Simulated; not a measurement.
**RbLi (SMILES [Li][Rb]) at 6 levels**

Aim: a comparison of 6 runs (B2PLYP/STO-3G, HSE06/STO-3G, PBE/STO-3G, SVWN5/STO-3G, MP2/STO-3G, BCCD(T)/STO-3G) of RbLi. 

Program for the calculation: unnamed code.

1 further run of the same task is left out (set aside as unsound or not needed).

### 1 The system as given

The species is RbLi (2 atoms), meant as a singlet with charge 0. SMILES: `[Li][Rb]`. The Rb2–Li1 distance was set to 6.301 Å, away from the relaxed value.

### 2 A single-point energy at B2PLYP/STO-3G (run 1)

The input, job.yaml:

```yaml
crystal:
  periodic: [false, false, false]
  atoms:
    - symbol: Li
      position_ang: [0.000000, 0.000000, -3.150330]
    - symbol: Rb
      position_ang: [0.000000, 0.000000, 3.150370]
basis:
  gaussian: {orbitals: STO-3G}
magnetization: {spin_polarized: false, initial_magnetization: 0}
hamiltonian: {xc: {name: B2PLYP}}
correlation: {frozen_orbitals: {Li: 0, Rb: 14}}
accuracy: high
```

On the command line:

```console
dft run job.yaml --threads 1 --pin off --max-ram 2610MiB --events-out events.jsonl --progress --plain --runs-dir runs
```

Output:

```text
Warning: RAYON_NUM_THREADS=1 ignored (pool sized by the plan → 1); use --threads N
Functional definition: B2PLYP
  name "B2PLYP"
  parameter a = 0.53
  parameter c = 0.27
  exchange = (1 - a)*b88_x + a*exact_x
  correlation = (1 - c)*lyp_c + c*(mp2_os + mp2_ss)
345 factors; integrals over basis functions are off by at most 4.5e-9 eV
mean field evaluation 1: about -79349.7915 eV, gradient 7.5e0 eV
mean field evaluation 2: about -79349.7998 eV, gradient 7.6e0 eV
mean field evaluation 4: about -79349.9863 eV, gradient 3.8e0 eV
mean field evaluation 8: about -79350.2473 eV, gradient 7.4e-1 eV
mean field evaluation 16: about -79350.2707 eV, gradient 7.7e-3 eV
mean field -79350.27071839 eV, -2916.0686633554 hartree, gradient 1.9e-8 eV, S^2 0.000000; 0 other end points of the search recorded, 0 dependent functions left out; unrestricted orbitals would lower it
14 core orbitals not correlated: weight in the atoms' cores, before any rotation towards them, 1.000 or more for the frozen orbitals, at most 0.000 for the correlated occupied ones
reference -79350.27074017 eV, -2916.0686641561 hartree; 6, 6 occupied and 7, 7 virtual orbitals, 345 factors
second order -1.58203609 eV of doubles, -0.00000000 eV of singles
Total energy: -79350.69788992 eV, -2916.0843616197 hartree
```

It took 2.9 s on 1 thread of Arm Neoverse V2, shared host; peak memory 0.12 GiB.

### 3 The energy at HSE06/STO-3G (run 2)

The input, run.yaml:

```yaml
crystal:
  periodic: [false, false, false]
  atoms:
    - {symbol: Li, position_ang: [0.000000, 0.000000, -3.150330]}
    - {symbol: Rb, position_ang: [0.000000, 0.000000, 3.150370]}
basis:
  gaussian:
    orbitals: STO-3G
hamiltonian:
  xc: hse06
accuracy: high
```

On the command line:

```console
dft run run.yaml --threads 1 --pin off --max-ram 2610MiB --events-out events.jsonl --progress --plain --runs-dir runs
```

Output:

```text
Warning: RAYON_NUM_THREADS=1 ignored (pool sized by the plan → 1); use --threads N
Functional definition: HSE06
  name "HSE06"
  parameter a = 0.25
  parameter omega = 0.11/bohr
  exchange = pbe_x - a*pbe_x_sr(omega) + a*exact_x_sr(omega)
  correlation = pbe_c
345 factors; integrals over basis functions are off by at most 4.5e-9 eV
73 factors; integrals over basis functions are off by at most 9.6e-10 eV
mean field evaluation 1: about -79352.2177 eV, gradient 8.2e0 eV
mean field evaluation 2: about -79340.8394 eV, gradient 1.8e1 eV
mean field evaluation 4: about -79342.8418 eV, gradient 1.7e1 eV
mean field evaluation 8: about -79352.4155 eV, gradient 4.8e0 eV
mean field evaluation 16: about -79353.0262 eV, gradient 8.5e-8 eV
mean field -79353.02620764 eV, -2916.1699257177 hartree, gradient 8.3e-8 eV, S^2 0.000000; 0 other end points of the search recorded, 0 dependent functions left out
reference -79353.02621050 eV, -2916.1699258229 hartree; 20, 20 occupied and 7, 7 virtual orbitals, 345 factors
Total energy: -79353.02621050 eV, -2916.1699258229 hartree
```

It took 2.7 s on 1 thread of Arm Neoverse V2, shared host; peak memory 0.12 GiB.

Runs 3 to 4 aren't shown in full; the table further down has their settings and results.

### 4 The energy at MP2/STO-3G (run 5)

The input, in.yaml:

```yaml
crystal:
  periodic: [false, false, false]
  atoms:
    - {symbol: Li, position_ang: [0.000000, 0.000000, -3.150330]}
    - {symbol: Rb, position_ang: [0.000000, 0.000000, 3.150370]}
basis:
  gaussian:
    orbitals: STO-3G
magnetization:
  spin_polarized: false
correlation:
  method: mp2
  frozen_orbitals: {Li: 0, Rb: 14}
accuracy: high
```

On the command line:

```console
dft run in.yaml --threads 1 --pin off --max-ram 2610MiB --events-out events.jsonl --progress --plain --runs-dir runs
```

Output:

```text
Warning: RAYON_NUM_THREADS=1 ignored (pool sized by the plan → 1); use --threads N
Functional definition: HF
  name "HF"
  exchange = exact_x
  correlation = 0
345 factors; integrals over basis functions are off by at most 4.5e-9 eV
mean field evaluation 1: about -79319.5062 eV, gradient 7.5e0 eV
mean field evaluation 2: about -79319.5217 eV, gradient 7.5e0 eV
mean field evaluation 4: about -79319.7477 eV, gradient 3.0e-1 eV
mean field evaluation 8: about -79319.7532 eV, gradient 1.4e-4 eV
mean field -79319.75319831 eV, -2914.9471651782 hartree, gradient 5.1e-8 eV, S^2 0.000000; 0 other end points of the search recorded, 0 dependent functions left out; unrestricted orbitals would lower it
mean field evaluation 16: about -79319.7890 eV, gradient 6.7e0 eV
14 core orbitals not correlated: weight in the atoms' cores, before any rotation towards them, 1.000 or more for the frozen orbitals, at most 0.000 for the correlated occupied ones
reference -79319.75319831 eV, -2914.9471651782 hartree; 6, 6 occupied and 7, 7 virtual orbitals, 345 factors
second order -0.91751759 eV of doubles, -0.00000000 eV of singles
Total energy: -79320.67071590 eV, -2914.9808833277 hartree
```

It took 0.18 s on 1 thread of Arm Neoverse V2, shared host.

### 5 A single-point energy at BCCD(T)/STO-3G (run 6)

The input, molecule.yaml:

```yaml
crystal:
  periodic: [false, false, false]
  atoms:
    - {symbol: Li, position_ang: [0.000000, 0.000000, -3.150330]}
    - {symbol: Rb, position_ang: [0.000000, 0.000000, 3.150370]}
basis:
  gaussian:
    orbitals: STO-3G
correlation:
  method: bccd_t
  frozen_orbitals: {Li: 0, Rb: 14}
accuracy: high
scf:
  omitted_lower_state_checks: [cluster_reference, increment]
```

On the command line:

```console
dft run molecule.yaml --threads 1 --pin off --max-ram 2610MiB --events-out events.jsonl --progress --plain --runs-dir runs
```

Output, shortened:

```text
Warning: RAYON_NUM_THREADS=1 ignored (pool sized by the plan → 1); use --threads N
[... 2 set-up lines as earlier in the session ...]
[...]
345 factors; integrals over basis functions are off by at most 4.5e-9 eV
[...]
mean field -79319.75319831 eV, -2914.9471651782 hartree, gradient 5.1e-8 eV, S^2 0.000000; 0 other end points of the search recorded, 0 dependent functions left out; unrestricted orbitals would lower it
14 core orbitals not correlated: weight in the atoms' cores, before any rotation towards them, 1.000 or more for the frozen orbitals, at most 0.000 for the correlated occupied ones
reference -79319.75319831 eV, -2914.9471651782 hartree; 6, 6 occupied and 7, 7 virtual orbitals, 345 factors
second order -0.91751759 eV of doubles, -0.00000000 eV of singles
cycle   1  -1.25000897 eV  change   -3.3e-1 eV  update   1.0e-1
[...]
cycle  25  -1.58047394 eV  change   4.8e-10 eV  update  1.7e-10
perturbative correction -0.00673320 eV, -0.0002474407 hartree
Total energy: -79321.34040545 eV, -2915.0054939648 hartree
Checks for a lower state left out: cluster_reference, increment
```

It took 0.3 s on 1 thread of Arm Neoverse V2, shared host.

### 6 The series

```
run           level  frozen core orbitals   energy (Eh)  wall time
  1   B2PLYP/STO-3G                    14  -2916.084362      2.9 s
  2    HSE06/STO-3G                     –  -2916.169926      2.7 s
  3      PBE/STO-3G                     –  -2915.940178      1.6 s
  4    SVWN5/STO-3G                     –  -2912.290154      1.1 s
  5      MP2/STO-3G                    14  -2914.980883     0.18 s
  6  BCCD(T)/STO-3G                    14  -2915.005494      0.3 s
```

### 7 Outcome

| quantity | value |
| --- | --- |
| run 6: total energy | -2915.00549 Eh |
| run 6: correlation energy (14 core orbitals frozen) | -58.3 mEh |
| run 6: (T) correction | -0.25 mEh |

What this shows: Totals of different functionals can't be ranked against each other. In runs 1, 5, 6 the log says that unrestricted orbitals would lower the reference, so the values rest on an unstable closed-shell determinant (other closed-shell runs at this shape may share the fault). In runs 1, 2, 3, 4, 5, 6 the basis is minimal, so the values are rough. In runs 1, 2, 3, 4, 5, 6 relativity is left out where basis or elements ask for it. All runs together took 8.8 s, the longest 2.9 s.
